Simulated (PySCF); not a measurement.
**BiS with other numerical set-ups**

Aim: see how much the energy and properties of BiS depend on the numerical set-up.

The runs use PySCF 2.14.0; method and basis as typed in the scripts.

6 further runs of the same task are left out: 2 for a known fault of the program, 4 that didn't finish.

## 1. The system as given

BiS: 2 atoms, charge 0, spin multiplicity 2.

Bond lengths: Bi1–S2 2.200 Å.

## 2. The base run

Contents of input.py:

```python
from pyscf import gto, scf
from pyscf.geomopt.geometric_solver import optimize

mol = gto.M(
    atom='Bi 0 0 0; S 0 0 2.2',
    basis='sbkjc',
    ecp={'Bi': 'sbkjc', 'S': 'sbkjc'},
    charge=0,
    spin=1,
    verbose=4,
)
mf = scf.ROHF(mol)
mf.kernel()
mol_eq = optimize(mf, maxsteps=30)
print('optimised geometry (angstrom)')
print(mol_eq.tostring('raw'))
print('orbital energies (hartree):', mf.mo_energy[..., max(0, mol.nelec[1]-3):mol.nelec[0]+3].round(4))
```

On the command line:

```bash
$ python input.py
```

Its log is not repeated here.

In short: at the starting geometry E(SCF) = -15.203681 Eh, 11 cycles, optimised bond 2.324 Å in 5 steps; the optimisation lowers the energy by 0.183 eV.

## 3. Def2-svp

Run 1 changes basis set: sbkjc → def2-svp. The core potential changes with it: totals don't compare.

Edit input.py of step 2 so:

```diff
@@ -5,4 +5,4 @@
     atom='Bi 0 0 0; S 0 0 2.2',
-    basis='sbkjc',
-    ecp={'Bi': 'sbkjc', 'S': 'sbkjc'},
+    basis='def2-svp',
+    ecp={'Bi': 'def2-svp'},
     charge=0,
```

On the command line:

```bash
$ python input.py
```

Output:

```text
PySCF version 2.14.0

[INPUT] verbose = 4
[INPUT] num. atoms = 2
[INPUT] num. electrons = 39
[INPUT] charge = 0
[INPUT] spin (= nelec alpha-beta = 2S) = 1
[INPUT] symmetry False subgroup None
[INPUT] Mole.unit = angstrom
[INPUT] Symbol           X                Y                Z      unit          X                Y                Z       unit  Magmom
[INPUT]  1 Bi     0.000000000000   0.000000000000   0.000000000000 AA    0.000000000000   0.000000000000   0.000000000000 Bohr   0.0
[INPUT]  2 S      0.000000000000   0.000000000000   2.200000000000 AA    0.000000000000   0.000000000000   4.157397474043 Bohr   0.0

nuclear repulsion = 88.5169152811636
number of shells = 18
number of NR pGTOs = 97
number of NR cGTOs = 44
basis = def2-svp
ecp = {'Bi': 'def2-svp'}

******** <class 'pyscf.scf.rohf.ROHF'> ********
method = ROHF
initial guess = minao
damping factor = 0
level_shift factor = 0
DIIS = <class 'pyscf.scf.diis.CDIIS'>
diis_start_cycle = 1
diis_space = 8
diis_damp = 0
SCF conv_tol = 1e-09
SCF conv_tol_grad = None
SCF max_cycles = 50
direct_scf = True
direct_scf_tol = 1e-13
num. doubly occ = 19  num. singly occ = 1
Set gradient conv threshold to 3.16228e-05
init E= -583.963674535243

WARN: HOMO -0.601911275933534 >= LUMO -0.601911275933493

cycle= 1 E= -609.879917266748  delta_E= -25.9  |g|= 1.78  |ddm|=  8.9
  HOMO = 0.0114876723230211  LUMO = 0.0692843574374677  gap/eV = 1.57273
cycle= 2 E= -610.232282078967  delta_E= -0.352  |g|= 1.48  |ddm|= 3.59
  HOMO = -0.111982610808681  LUMO = -0.00524905815890975  gap/eV = 2.90437
cycle= 3 E= -610.944687462384  delta_E= -0.712  |g|= 0.114  |ddm|= 1.57
  HOMO = -0.124600606790928  LUMO = -0.0176032023170762  gap/eV = 2.91155
cycle= 4 E= -610.950875851133  delta_E= -0.00619  |g|= 0.0723  |ddm|= 0.193
  HOMO = -0.120201619274184  LUMO = -0.011954636024285  gap/eV = 2.94555
cycle= 5 E= -610.953126429535  delta_E= -0.00225  |g|= 0.0189  |ddm|= 0.0849
  HOMO = -0.121210640336706  LUMO = -0.0127889470754852  gap/eV = 2.95030
cycle= 6 E= -610.953576872989  delta_E= -0.00045  |g|= 0.00801  |ddm|= 0.0526
  HOMO = -0.121357528405277  LUMO = -0.0124382653344171  gap/eV = 2.96384
cycle= 7 E= -610.953660426286  delta_E= -8.36e-05  |g|= 0.00305  |ddm|= 0.0222
  HOMO = -0.121645738642336  LUMO = -0.0124432884575469  gap/eV = 2.97155
cycle= 8 E= -610.953678189497  delta_E= -1.78e-05  |g|= 0.000456  |ddm|= 0.014
  HOMO = -0.121674451490072  LUMO = -0.0124366788990216  gap/eV = 2.97251
cycle= 9 E= -610.953678770616  delta_E= -5.81e-07  |g|= 0.000203  |ddm|= 0.00182
  HOMO = -0.121709905832027  LUMO = -0.0124333253220712  gap/eV = 2.97357
cycle= 10 E= -610.95367891962  delta_E= -1.49e-07  |g|= 9.17e-05  |ddm|= 0.000856
  HOMO = -0.121707861501733  LUMO = -0.0124197997074305  gap/eV = 2.97388
cycle= 11 E= -610.953678962615  delta_E= -4.3e-08  |g|= 3.23e-05  |ddm|= 0.000621
  HOMO = -0.121712926847934  LUMO = -0.0124195042438799  gap/eV = 2.97403
cycle= 12 E= -610.953678965942  delta_E= -3.33e-09  |g|= 5.4e-06  |ddm|= 0.000184
  HOMO = -0.121713236114466  LUMO = -0.0124191553150794  gap/eV = 2.97404
cycle= 13 E= -610.953678966025  delta_E= -8.32e-11  |g|= 7.62e-07  |ddm|= 3.05e-05
  HOMO = -0.121713266982823  LUMO = -0.0124192423348788  gap/eV = 2.97404
Extra cycle  E= -610.953678966025  delta_E= -4.55e-13  |g|= 4.27e-07  |ddm|= 1.59e-06
converged SCF energy = -610.953678966025
Create scanner for <class 'pyscf.grad.rohf.Gradients'>
Create scanner for <class 'pyscf.scf.rohf.ROHF'>
input.py

Current date and time:

#|     Arguments passed to driver run_optimizer():      |#
logIni                    <dir>
maxiter                   30
----------------------------------------------------------
Custom engine selected.
Bonds will be generated from interatomic distances less than 1.20 times sum of covalent radii
6 internal coordinates being used (instead of 6 Cartesians)
Internal coordinate system (atoms numbered from 1):
Distance 1-2
Translation-X 1-2
Translation-Y 1-2
Translation-Z 1-2
Rotation-A 1-2
Rotation-B 1-2
Rotation-C 1-2
> ===== Optimization Info: ====
> Job type: Energy minimization
> Maximum number of optimization cycles: 30
> Initial / maximum trust radius (Angstrom): 0.100 / 0.300
> Convergence Criteria:
> Will converge when all 5 criteria are reached:
>  |Delta-E| < 1.00e-06
>  RMS-Grad  < 3.00e-04
>  Max-Grad  < 4.50e-04
>  RMS-Disp  < 1.20e-03
>  Max-Disp  < 1.80e-03
> === End Optimization Info ===

Geometry optimization cycle 1
Cartesian coordinates (Angstrom)
 Atom        New coordinates             dX        dY        dZ
  Bi   0.000000   0.000000   0.000000    0.000000  0.000000  0.000000
   S   0.000000   0.000000   2.200000    0.000000  0.000000  0.000000

WARN: Mole.unit (angstrom) is changed to Bohr

New geometry
   1 Bi     0.000000000000   0.000000000000   0.000000000000 AA    0.000000000000   0.000000000000   0.000000000000 Bohr
   2 S      0.000000000000   0.000000000000   2.200000000000 AA    0.000000000000   0.000000000000   4.157397474043 Bohr

******** <class 'pyscf.scf.hf.ROHF_Scanner'> ********
method = ROHF_Scanner
initial guess = minao
damping factor = 0
level_shift factor = 0
DIIS = <class 'pyscf.scf.diis.CDIIS'>
diis_start_cycle = 1
diis_space = 8
diis_damp = 0
SCF conv_tol = 1e-09
SCF conv_tol_grad = None
SCF max_cycles = 50
direct_scf = True
direct_scf_tol = 1e-13
num. doubly occ = 19  num. singly occ = 1
Set gradient conv threshold to 3.16228e-05
init E= -610.953678966025
  HOMO = -0.121713291163907  LUMO = -0.0124192300743999  gap/eV = 2.97404
cycle= 1 E= -610.953678966024  delta_E= 9.09e-13  |g|= 2.86e-07  |ddm|= 8.36e-07
  HOMO = -0.121713264998583  LUMO = -0.0124192251226631  gap/eV = 2.97404
Extra cycle  E= -610.953678966025  delta_E= -9.09e-13  |g|= 2.83e-07  |ddm|= 6.94e-07
converged SCF energy = -610.953678966025

******** <class 'pyscf.grad.rhf.Gradients_Scanner'> for <class 'pyscf.scf.hf.ROHF_Scanner'> ********
unit = Eh/Bohr
--------------- ROHF_Scanner gradients ---------------
         x                y                z
0 Bi     0.0000000000     0.0000000000     0.0532667865
1 S    -0.0000000000    -0.0000000000    -0.0532667865
----------------------------------------------
cycle 1: E = -610.953678966  dE = -610.954  norm(grad) = 0.0753306
Step    0 : Gradient = 5.327e-02/5.327e-02 (rms/max) Energy = -610.9536789660
Hessian Eigenvalues: 5.00000e-02 5.00000e-02 5.00000e-02 ... 5.00000e-02 5.00000e-02 1.90102e-01

Geometry optimization cycle 2
Cartesian coordinates (Angstrom)
 Atom        New coordinates             dX        dY        dZ
  Bi  -0.000000  -0.000000  -0.074138   -0.000000 -0.000000 -0.074138
   S   0.000000   0.000000   2.274138    0.000000  0.000000  0.074138
New geometry
   1 Bi    -0.000000000000  -0.000000000000  -0.074138148763 AA   -0.000000000000  -0.000000000000  -0.140100796544 Bohr
   2 S      0.000000000000   0.000000000000   2.274138148762 AA    0.000000000000   0.000000000000   4.297498270585 Bohr

******** <class 'pyscf.scf.hf.ROHF_Scanner'> ********
method = ROHF_Scanner
initial guess = minao
damping factor = 0
level_shift factor = 0
DIIS = <class 'pyscf.scf.diis.CDIIS'>
diis_start_cycle = 1
diis_space = 8
diis_damp = 0
SCF conv_tol = 1e-09
SCF conv_tol_grad = None
SCF max_cycles = 50
direct_scf = True
direct_scf_tol = 1e-13
num. doubly occ = 19  num. singly occ = 1
Set gradient conv threshold to 3.16228e-05
init E= -610.908801817636
  HOMO = -0.14280602840725  LUMO = -0.0412209433102149  gap/eV = 2.76427
cycle= 1 E= -610.956005035598  delta_E= -0.0472  |g|= 0.0441  |ddm|= 0.139
  HOMO = -0.133109074096133  LUMO = -0.0234781739475807  gap/eV = 2.98321
cycle= 2 E= -610.95658869997  delta_E= -0.000584  |g|= 0.0263  |ddm|= 0.0646
  HOMO = -0.133334653053886  LUMO = -0.0251690163316454  gap/eV = 2.94334
cycle= 3 E= -610.956884392786  delta_E= -0.000296  |g|= 0.00994  |ddm|= 0.0355
  HOMO = -0.134635587893264  LUMO = -0.0258169017649195  gap/eV = 2.96111
cycle= 4 E= -610.956937364382  delta_E= -5.3e-05  |g|= 0.00269  |ddm|= 0.012
  HOMO = -0.134634570725659  LUMO = -0.0256497208264719  gap/eV = 2.96563
cycle= 5 E= -610.956960972327  delta_E= -2.36e-05  |g|= 0.00157  |ddm|= 0.0106
  HOMO = -0.134820935152007  LUMO = -0.0256062294425519  gap/eV = 2.97188
cycle= 6 E= -610.95696958656  delta_E= -8.61e-06  |g|= 0.000624  |ddm|= 0.00756
  HOMO = -0.134886202344298  LUMO = -0.02553900982182  gap/eV = 2.97549
cycle= 7 E= -610.956971299887  delta_E= -1.71e-06  |g|= 0.000252  |ddm|= 0.00384
  HOMO = -0.134915338053602  LUMO = -0.0255405611842718  gap/eV = 2.97624
cycle= 8 E= -610.956971548999  delta_E= -2.49e-07  |g|= 0.000131  |ddm|= 0.00125
  HOMO = -0.134913779908402  LUMO = -0.02552882470453  gap/eV = 2.97652
cycle= 9 E= -610.956971621981  delta_E= -7.3e-08  |g|= 1.8e-05  |ddm|= 0.00102
  HOMO = -0.134912549578942  LUMO = -0.02552708035482  gap/eV = 2.97653
cycle= 10 E= -610.956971622734  delta_E= -7.54e-10  |g|= 3.26e-06  |ddm|= 0.000104
  HOMO = -0.13491317694951  LUMO = -0.0255273477902165  gap/eV = 2.97654
Extra cycle  E= -610.956971622742  delta_E= -7.39e-12  |g|= 2.06e-06  |ddm|= 6.44e-06
converged SCF energy = -610.956971622742

******** <class 'pyscf.grad.rhf.Gradients_Scanner'> for <class 'pyscf.scf.hf.ROHF_Scanner'> ********
unit = Eh/Bohr
--------------- ROHF_Scanner gradients ---------------
         x                y                z
0 Bi     0.0000000000    -0.0000000000    -0.0224568061
1 S    -0.0000000000     0.0000000000     0.0224568061
----------------------------------------------
cycle 2: E = -610.956971623  dE = -0.00329266  norm(grad) = 0.0317587
Step    1 : Displace = 7.414e-02/7.414e-02 (rms/max) Trust = 1.000e-01 (=) Grad = 2.246e-02/2.246e-02 (rms/max) E (change) = -610.9569716227 (-3.293e-03) Quality = 0.441
Hessian Eigenvalues: 5.00000e-02 5.00000e-02 5.00000e-02 ... 5.00000e-02 5.00000e-02 2.70247e-01

Geometry optimization cycle 3
Cartesian coordinates (Angstrom)
 Atom        New coordinates             dX        dY        dZ
  Bi  -0.000000   0.000000  -0.052152   -0.000000  0.000000  0.021987
   S   0.000000  -0.000000   2.252152    0.000000 -0.000000 -0.021987
New geometry
   1 Bi    -0.000000000000   0.000000000000  -0.052151526425 AA   -0.000000000000   0.000000000000  -0.098552101921 Bohr
   2 S      0.000000000000  -0.000000000000   2.252151526424 AA    0.000000000000  -0.000000000000   4.255949575963 Bohr

******** <class 'pyscf.scf.hf.ROHF_Scanner'> ********
method = ROHF_Scanner
initial guess = minao
damping factor = 0
level_shift factor = 0
DIIS = <class 'pyscf.scf.diis.CDIIS'>
diis_start_cycle = 1
diis_space = 8
diis_damp = 0
SCF conv_tol = 1e-09
SCF conv_tol_grad = None
SCF max_cycles = 50
direct_scf = True
direct_scf_tol = 1e-13
num. doubly occ = 19  num. singly occ = 1
Set gradient conv threshold to 3.16228e-05
init E= -610.97566282546
  HOMO = -0.12794695095905  LUMO = -0.0167128529316187  gap/eV = 3.02683
cycle= 1 E= -610.958023774472  delta_E= 0.0176  |g|= 0.0133  |ddm|= 0.039
  HOMO = -0.131743374704357  LUMO = -0.0224647994844815  gap/eV = 2.97362
cycle= 2 E= -610.958081828929  delta_E= -5.81e-05  |g|= 0.0073  |ddm|= 0.0192
  HOMO = -0.131585586624979  LUMO = -0.021843749634769  gap/eV = 2.98623
cycle= 3 E= -610.958104374143  delta_E= -2.25e-05  |g|= 0.00267  |ddm|= 0.00968
  HOMO = -0.131209027508007  LUMO = -0.0216712095910978  gap/eV = 2.98068
cycle= 4 E= -610.958108342495  delta_E= -3.97e-06  |g|= 0.000758  |ddm|= 0.0034
  HOMO = -0.131199542663282  LUMO = -0.021718461743319  gap/eV = 2.97913
cycle= 5 E= -610.958110175227  delta_E= -1.83e-06  |g|= 0.000414  |ddm|= 0.00303
  HOMO = -0.131150608291911  LUMO = -0.0217317281953058  gap/eV = 2.97744
cycle= 6 E= -610.958110739383  delta_E= -5.64e-07  |g|= 0.000163  |ddm|= 0.0019
  HOMO = -0.131135619889463  LUMO = -0.0217491694461884  gap/eV = 2.97656
cycle= 7 E= -610.95811085164  delta_E= -1.12e-07  |g|= 6.41e-05  |ddm|= 0.000946
  HOMO = -0.13112634097601  LUMO = -0.0217489587290913  gap/eV = 2.97631
cycle= 8 E= -610.958110869086  delta_E= -1.74e-08  |g|= 3.24e-05  |ddm|= 0.000351
  HOMO = -0.131126626693877  LUMO = -0.021751849610574  gap/eV = 2.97624
cycle= 9 E= -610.958110872821  delta_E= -3.74e-09  |g|= 4.98e-06  |ddm|= 0.000233
  HOMO = -0.131127238269308  LUMO = -0.0217521736774628  gap/eV = 2.97625
cycle= 10 E= -610.958110872847  delta_E= -2.52e-11  |g|= 5.76e-07  |ddm|= 1.88e-05
  HOMO = -0.131127095261334  LUMO = -0.0217521104930114  gap/eV = 2.97624
Extra cycle  E= -610.958110872847  delta_E= -2.27e-13  |g|= 3.8e-07  |ddm|= 9.84e-07
converged SCF energy = -610.958110872847

******** <class 'pyscf.grad.rhf.Gradients_Scanner'> for <class 'pyscf.scf.hf.ROHF_Scanner'> ********
unit = Eh/Bohr
--------------- ROHF_Scanner gradients ---------------
         x                y                z
0 Bi    -0.0000000000     0.0000000000    -0.0044234687
1 S     0.0000000000    -0.0000000000     0.0044234687
----------------------------------------------
cycle 3: E = -610.958110873  dE = -0.00113925  norm(grad) = 0.00625573
Step    2 : Displace = 2.199e-02/2.199e-02 (rms/max) Trust = 1.000e-01 (=) Grad = 4.423e-03/4.423e-03 (rms/max) E (change) = -610.9581108728 (-1.139e-03) Quality = 1.221
Hessian Eigenvalues: 5.00000e-02 5.00000e-02 5.00000e-02 ... 5.00000e-02 5.00000e-02 2.17014e-01

Geometry optimization cycle 4
Cartesian coordinates (Angstrom)
 Atom        New coordinates             dX        dY        dZ
  Bi  -0.000000  -0.000000  -0.046758    0.000000 -0.000000  0.005393
   S   0.000000   0.000000   2.246758   -0.000000  0.000000 -0.005393
New geometry
   1 Bi    -0.000000000000  -0.000000000000  -0.046758340836 AA   -0.000000000000  -0.000000000000  -0.088360458218 Bohr
   2 S      0.000000000000   0.000000000000   2.246758340837 AA    0.000000000000   0.000000000000   4.245757932264 Bohr

******** <class 'pyscf.scf.hf.ROHF_Scanner'> ********
method = ROHF_Scanner
initial guess = minao
damping factor = 0
level_shift factor = 0
DIIS = <class 'pyscf.scf.diis.CDIIS'>
diis_start_cycle = 1
diis_space = 8
diis_damp = 0
SCF conv_tol = 1e-09
SCF conv_tol_grad = None
SCF max_cycles = 50
direct_scf = True
direct_scf_tol = 1e-13
num. doubly occ = 19  num. singly occ = 1
Set gradient conv threshold to 3.16228e-05
init E= -610.96239063277
  HOMO = -0.129460833270059  LUMO = -0.0196090781364617  gap/eV = 2.98922
cycle= 1 E= -610.958145920496  delta_E= 0.00424  |g|= 0.00325  |ddm|= 0.00982
  HOMO = -0.130330316688223  LUMO = -0.0209810999364635  gap/eV = 2.97554
cycle= 2 E= -610.958149351542  delta_E= -3.43e-06  |g|= 0.00179  |ddm|= 0.00468
  HOMO = -0.130289815346117  LUMO = -0.0208334127795453  gap/eV = 2.97846
cycle= 3 E= -610.958150708222  delta_E= -1.36e-06  |g|= 0.000652  |ddm|= 0.00238
  HOMO = -0.130199815123085  LUMO = -0.0207912273943336  gap/eV = 2.97716
cycle= 4 E= -610.95815094382  delta_E= -2.36e-07  |g|= 0.000184  |ddm|= 0.000833
  HOMO = -0.130198931172941  LUMO = -0.0208032812664101  gap/eV = 2.97681
cycle= 5 E= -610.958151051403  delta_E= -1.08e-07  |g|= 0.000103  |ddm|= 0.000726
  HOMO = -0.13018665620212  LUMO = -0.0208062079230089  gap/eV = 2.97639
cycle= 6 E= -610.958151086273  delta_E= -3.49e-08  |g|= 4.12e-05  |ddm|= 0.000468
  HOMO = -0.130182703591359  LUMO = -0.0208106190102981  gap/eV = 2.97617
cycle= 7 E= -610.958151093579  delta_E= -7.31e-09  |g|= 1.6e-05  |ddm|= 0.000244
  HOMO = -0.13018044777678  LUMO = -0.0208105829277088  gap/eV = 2.97611
cycle= 8 E= -610.958151094636  delta_E= -1.06e-09  |g|= 7.9e-06  |ddm|= 8.65e-05
  HOMO = -0.130180499634911  LUMO = -0.0208112701832093  gap/eV = 2.97609
cycle= 9 E= -610.958151094854  delta_E= -2.18e-10  |g|= 1.18e-06  |ddm|= 5.57e-05
  HOMO = -0.130180637250717  LUMO = -0.0208113179256273  gap/eV = 2.97609
Extra cycle  E= -610.958151094854  delta_E= -4.55e-13  |g|= 6.74e-07  |ddm|= 2.33e-06
converged SCF energy = -610.958151094854

******** <class 'pyscf.grad.rhf.Gradients_Scanner'> for <class 'pyscf.scf.hf.ROHF_Scanner'> ********
unit = Eh/Bohr
--------------- ROHF_Scanner gradients ---------------
         x                y                z
0 Bi    -0.0000000000    -0.0000000000     0.0005124030
1 S     0.0000000000     0.0000000000    -0.0005124030
----------------------------------------------
cycle 4: E = -610.958151095  dE = -4.0222e-05  norm(grad) = 0.000724647
Step    3 : Displace = 5.393e-03/5.393e-03 (rms/max) Trust = 1.414e-01 (+) Grad = 5.124e-04/5.124e-04 (rms/max) E (change) = -610.9581510949 (-4.022e-05) Quality = 0.892
Hessian Eigenvalues: 5.00000e-02 5.00000e-02 5.00000e-02 ... 5.00000e-02 5.00000e-02 2.42153e-01

Geometry optimization cycle 5
Cartesian coordinates (Angstrom)
 Atom        New coordinates             dX        dY        dZ
  Bi  -0.000000  -0.000000  -0.047318    0.000000  0.000000 -0.000560
   S   0.000000   0.000000   2.247318   -0.000000 -0.000000  0.000560
New geometry
   1 Bi    -0.000000000000  -0.000000000000  -0.047318218513 AA   -0.000000000000  -0.000000000000  -0.089418473691 Bohr
   2 S      0.000000000000   0.000000000000   2.247318218515 AA    0.000000000000   0.000000000000   4.246815947740 Bohr

******** <class 'pyscf.scf.hf.ROHF_Scanner'> ********
method = ROHF_Scanner
initial guess = minao
damping factor = 0
level_shift factor = 0
DIIS = <class 'pyscf.scf.diis.CDIIS'>
diis_start_cycle = 1
diis_space = 8
diis_damp = 0
SCF conv_tol = 1e-09
SCF conv_tol_grad = None
SCF max_cycles = 50
direct_scf = True
direct_scf_tol = 1e-13
num. doubly occ = 19  num. singly occ = 1
Set gradient conv threshold to 3.16228e-05
init E= -610.957716016311
  HOMO = -0.130352372687781  LUMO = -0.0210333224788286  gap/eV = 2.97472
cycle= 1 E= -610.958151570285  delta_E= -0.000436  |g|= 0.000337  |ddm|= 0.00102
  HOMO = -0.130263818443083  LUMO = -0.0208918264902351  gap/eV = 2.97616
cycle= 2 E= -610.958151607021  delta_E= -3.67e-08  |g|= 0.000187  |ddm|= 0.000486
  HOMO = -0.130267858627079  LUMO = -0.0209069560306361  gap/eV = 2.97586
cycle= 3 E= -610.958151621808  delta_E= -1.48e-08  |g|= 6.81e-05  |ddm|= 0.000248
  HOMO = -0.130277208045314  LUMO = -0.0209113715666405  gap/eV = 2.97600
cycle= 4 E= -610.958151624365  delta_E= -2.56e-09  |g|= 1.91e-05  |ddm|= 8.67e-05
  HOMO = -0.130277280106895  LUMO = -0.0209101158785572  gap/eV = 2.97603
cycle= 5 E= -610.958151625526  delta_E= -1.16e-09  |g|= 1.07e-05  |ddm|= 7.53e-05
  HOMO = -0.130278562295906  LUMO = -0.0209098181766123  gap/eV = 2.97608
cycle= 6 E= -610.958151625904  delta_E= -3.78e-10  |g|= 4.3e-06  |ddm|= 4.88e-05
  HOMO = -0.130278861088591  LUMO = -0.0209096125531048  gap/eV = 2.97609
Extra cycle  E= -610.95815162595  delta_E= -4.52e-11  |g|= 2.82e-06  |ddm|= 1.12e-05
converged SCF energy = -610.95815162595

******** <class 'pyscf.grad.rhf.Gradients_Scanner'> for <class 'pyscf.scf.hf.ROHF_Scanner'> ********
unit = Eh/Bohr
--------------- ROHF_Scanner gradients ---------------
         x                y                z
0 Bi    -0.0000000000     0.0000000000    -0.0000103653
1 S     0.0000000000    -0.0000000000     0.0000103653
----------------------------------------------
cycle 5: E = -610.958151626  dE = -5.31095e-07  norm(grad) = 1.46587e-05
Step    4 : Displace = 5.599e-04/5.599e-04 (rms/max) Trust = 2.000e-01 (+) Grad = 1.037e-05/1.037e-05 (rms/max) E (change) = -610.9581516259 (-5.311e-07) Quality = 0.980
Hessian Eigenvalues: 5.00000e-02 5.00000e-02 5.00000e-02 ... 5.00000e-02 5.00000e-02 2.42153e-01
Converged! =D

    #| If this code has benefited your research, please support us by citing: |#
    #| Wang, L.-P.; Song, C.C. (2016) "Geometry optimization made simple with |#
    #| translation and rotation coordinates", J. Chem, Phys. 144, 214108.     |#
    #|                                     |#
optimised geometry (angstrom)
Bi         -0.00000000       -0.00000000       -0.04731822
S           0.00000000        0.00000000        2.24731822
orbital energies (hartree): [-0.3911 -0.3797 -0.3628 -0.1217 -0.0124  0.1319  0.319 ]
```

Wall time 6.9 s (1 thread, shared host).

Result: at the starting geometry E(SCF) = -610.953679 Eh, 13 cycles, optimised bond 2.295 Å in 5 steps; the optimisation lowers the energy by 0.122 eV.

The steps of the relaxation:

| step | energy from step 1 (hartree) |
| --- | --- |
| 1 | 0.000000 |
| 2 | -0.003293 |
| 3 | -0.004432 |
| 4 | -0.004472 |
| 5 | -0.004473 |

The bond:

| bond | before (Å) | after (Å) | change (Å) |
| --- | --- | --- | --- |
| Bi1–S2 | 2.200 | 2.295 | +0.095 |

(Continued in part 2 of 2.)
